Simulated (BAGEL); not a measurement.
**AlGeNH4O (SMILES [NH2][GeH]1[O][AlH]1): HF/STO-3G (density fitting with cc-pvqz-jkfit)**

What is the energy change on altering one bond length of AlGeNH4O at HF/STO-3G (density fitting with cc-pvqz-jkfit)? 

Program for the calculation: BAGEL 1.2.2.

4 further runs of the same task are left out: 4 set aside as unsound or not needed.

## Step 1: Starting point

AlGeNH4O has 8 atoms, charge 0, and is taken as a singlet. As SMILES, `[NH2][GeH]1[O][AlH]1`. The coordinates come from a PBE0-D4/def2-TZVP relaxation. This is one conformer, not always the lowest.

Bond lengths: N1–Ge2 1.822 Å, Ge2–O3 1.896 Å, Ge2–Al4 2.331 Å, O3–Al4 1.699 Å, N1–H5 1.009 Å, N1–H6 1.008 Å, Ge2–H7 1.543 Å, Al4–H8 1.577 Å. Some angles: N1–Ge2–O3 114.7°, N1–Ge2–Al4 126.9°, O3–Ge2–Al4 46.0°, Ge2–O3–Al4 80.7°, Ge2–Al4–O3 53.4°, N1–Ge2–H7 103.9°, O3–Ge2–H7 108.8°, Al4–Ge2–H7 128.4°, Ge2–N1–H5 116.8°, Ge2–N1–H6 117.5°.

## Step 2: The energy at HF/STO-3G (density fitting with cc-pvqz-jkfit)

hf.json

```json
{ "bagel" : [

{
  "title" : "molecule",
  "basis" : "sto-3g",
  "df_basis" : "cc-pvqz-jkfit",
  "angstrom" : true,
  "geometry" : [
    { "atom" : "N", "xyz" : [      -1.000700,       1.330400,       0.514400 ] },
    { "atom" : "Ge", "xyz" : [       0.239100,       0.000100,       0.626900 ] },
    { "atom" : "O", "xyz" : [       1.177500,      -0.346000,      -0.983500 ] },
    { "atom" : "Al", "xyz" : [       0.431500,      -1.856900,      -0.769100 ] },
    { "atom" : "H", "xyz" : [      -0.662600,       2.276400,       0.611900 ] },
    { "atom" : "H", "xyz" : [      -1.682100,       1.271200,      -0.226100 ] },
    { "atom" : "H", "xyz" : [       1.237900,       0.511900,       1.685400 ] },
    { "atom" : "H", "xyz" : [       0.351700,      -3.244100,      -1.515600 ] }
  ]
},

{ "title" : "hf" },

{ "title" : "print", "file" : "orbitals.molden", "orbitals" : true }

]}
```

Command:

```bash
$ BAGEL_NUM_THREADS=1 BAGEL hf.json > hf.out
```

Log:

```text
* using 1 threads per process

  ===============================================================
  ===============================================================

  *** Geometry ***

  { "atom" : "N", "xyz" : [     -1.891049,      2.514092,      0.972075 ] },
  { "atom" : "Ge", "xyz" : [      0.451834,      0.000189,      1.184669 ] },
  { "atom" : "O", "xyz" : [      2.225153,     -0.653845,     -1.858546 ] },
  { "atom" : "Al", "xyz" : [      0.815417,     -3.509032,     -1.453388 ] },
  { "atom" : "H", "xyz" : [     -1.252133,      4.301773,      1.156323 ] },
  { "atom" : "H", "xyz" : [     -3.178708,      2.402220,     -0.427267 ] },
  { "atom" : "H", "xyz" : [      2.339292,      0.967351,      3.184944 ] },
  { "atom" : "H", "xyz" : [      0.664617,     -6.130461,     -2.864069 ] },

  Number of auxiliary basis functions:      782

  Since a DF basis is specified, we compute 2- and 3-index integrals:
    o Being stored without compression. Storage requirement is 0.011 GB

  Number of basis functions:       41
  Number of electrons      :       64

    * METHOD: MOLECULE                             0.42

  *** RHF ***

  === Nuclear Repulsion ===
   340.2933502514

      * DIIS with orbital gradients will be used.

  === RHF iteration (sto-3g) ===
      0      -2420.47269870          0.01609581           0.06
      1      -2420.55862939          0.01487677           0.05
      2      -2420.64732809          0.00135641           0.05
      3      -2420.64932275          0.00051225           0.05
      4      -2420.64965870          0.00015374           0.05
      5      -2420.64969853          0.00005680           0.05
      6      -2420.64970482          0.00001218           0.05
      7      -2420.64970507          0.00000316           0.06
      8      -2420.64970508          0.00000078           0.05
      9      -2420.64970508          0.00000028           0.05
     10      -2420.64970508          0.00000011           0.05
     11      -2420.64970508          0.00000004           0.05
     12      -2420.64970508          0.00000002           0.05
     13      -2420.64970508          0.00000001           0.05
    * SCF iteration converged.

    * Permanent dipole moment:
           (    0.252197,     1.194588,     0.337952) a.u.

    * METHOD: HF                                   0.88

    * METHOD: PRINT                                0.00

  ===============================================================
```

Wall time 1.6 s (1 thread of Intel Xeon 6975P-C (Granite Rapids), shared host); peak memory 0.11 GiB.

## Step 3: The distorted shape, same level

input.json

```json
{ "bagel": [

{
  "title": "molecule",
  "basis": "sto-3g",
  "df_basis": "cc-pvqz-jkfit",
  "angstrom": true,
  "geometry": [
    { "atom": "N", "xyz": [      -1.169755,       0.857386,       0.465649 ] },
    { "atom": "Ge", "xyz": [       0.070045,      -0.472914,       0.578149 ] },
    { "atom": "O", "xyz": [       1.008445,      -0.819014,      -1.032251 ] },
    { "atom": "Al", "xyz": [       0.262445,      -2.329914,      -0.817851 ] },
    { "atom": "H", "xyz": [      -0.662600,       2.276400,       0.611900 ] },
    { "atom": "H", "xyz": [      -1.851155,       0.798186,      -0.274851 ] },
    { "atom": "H", "xyz": [       1.068845,       0.038886,       1.636649 ] },
    { "atom": "H", "xyz": [       0.182645,      -3.717114,      -1.564351 ] }
  ]
},

{ "title": "hf" },

{ "title": "print", "file": "orbitals.molden", "orbitals": true }

]}
```

Command:

```bash
$ BAGEL_NUM_THREADS=1 BAGEL input.json > input.out
```

Log:

```text
* using 1 threads per process

  ===============================================================
  ===============================================================

  *** Geometry ***

  { "atom" : "N", "xyz" : [     -2.210517,      1.620225,      0.879949 ] },
  { "atom" : "Ge", "xyz" : [      0.132366,     -0.893678,      1.092543 ] },
  { "atom" : "O", "xyz" : [      1.905685,     -1.547712,     -1.950672 ] },
  { "atom" : "Al", "xyz" : [      0.495949,     -4.402899,     -1.545514 ] },
  { "atom" : "H", "xyz" : [     -1.252133,      4.301773,      1.156323 ] },
  { "atom" : "H", "xyz" : [     -3.498176,      1.508353,     -0.519393 ] },
  { "atom" : "H", "xyz" : [      2.019824,      0.073484,      3.092818 ] },
  { "atom" : "H", "xyz" : [      0.345149,     -7.024327,     -2.956195 ] },

  Number of auxiliary basis functions:      782

  Since a DF basis is specified, we compute 2- and 3-index integrals:
    o Being stored without compression. Storage requirement is 0.011 GB

  Number of basis functions:       41
  Number of electrons      :       64

    * METHOD: MOLECULE                             0.43

  *** RHF ***

  === Nuclear Repulsion ===
   337.7972569931

      * DIIS with orbital gradients will be used.

  === RHF iteration (sto-3g) ===
      0      -2420.34270753          0.01685606           0.06
      1      -2420.43607784          0.01503603           0.06
      2      -2420.52665027          0.00170891           0.06
      3      -2420.52921935          0.00078187           0.05
      4      -2420.52982672          0.00019928           0.05
      5      -2420.52989532          0.00008368           0.05
      6      -2420.52991006          0.00001796           0.06
      7      -2420.52991066          0.00000520           0.06
      8      -2420.52991070          0.00000173           0.06
      9      -2420.52991070          0.00000083           0.06
     10      -2420.52991070          0.00000033           0.06
     11      -2420.52991070          0.00000014           0.06
     12      -2420.52991070          0.00000005           0.06
     13      -2420.52991070          0.00000002           0.06
     14      -2420.52991070          0.00000001           0.06
    * SCF iteration converged.

    * Permanent dipole moment:
           (    0.232161,     1.439681,     0.399829) a.u.

    * METHOD: HF                                   0.98

    * METHOD: PRINT                                0.00

  ===============================================================
```

Run time: 1.7 s. Hardware: 1 thread of Intel Xeon 6975P-C (Granite Rapids), shared host; peak memory 0.11 GiB.

## Step 4: Outcome

At HF/STO-3G (density fitting with cc-pvqz-jkfit):

| quantity | value |
| --- | --- |
| first shape: total energy | -2420.64971 Eh |
| first shape: dipole moment | 3.22 D |
| first shape: HOMO energy | -4.55 eV |
| first shape: LUMO energy | 7.42 eV |
| first shape: HOMO–LUMO gap | 11.97 eV |
| distorted shape: total energy | -2420.52991 Eh |
| distorted shape: dipole moment | 3.84 D |
| distorted shape: HOMO energy | -4.61 eV |
| distorted shape: LUMO energy | 6.94 eV |
| distorted shape: HOMO–LUMO gap | 11.55 eV |
| energy change with the N1–H5 bond stretched from 1.009 to 1.514 Å | 3.260 eV |

**Reading.** With the N1–H5 bond stretched from 1.009 to 1.514 Å the energy rises by 3.26 eV (75 kcal/mol). The first shape isn't relaxed at this level, so the change isn't measured from a minimum. The minimal basis adds a large error of its own.
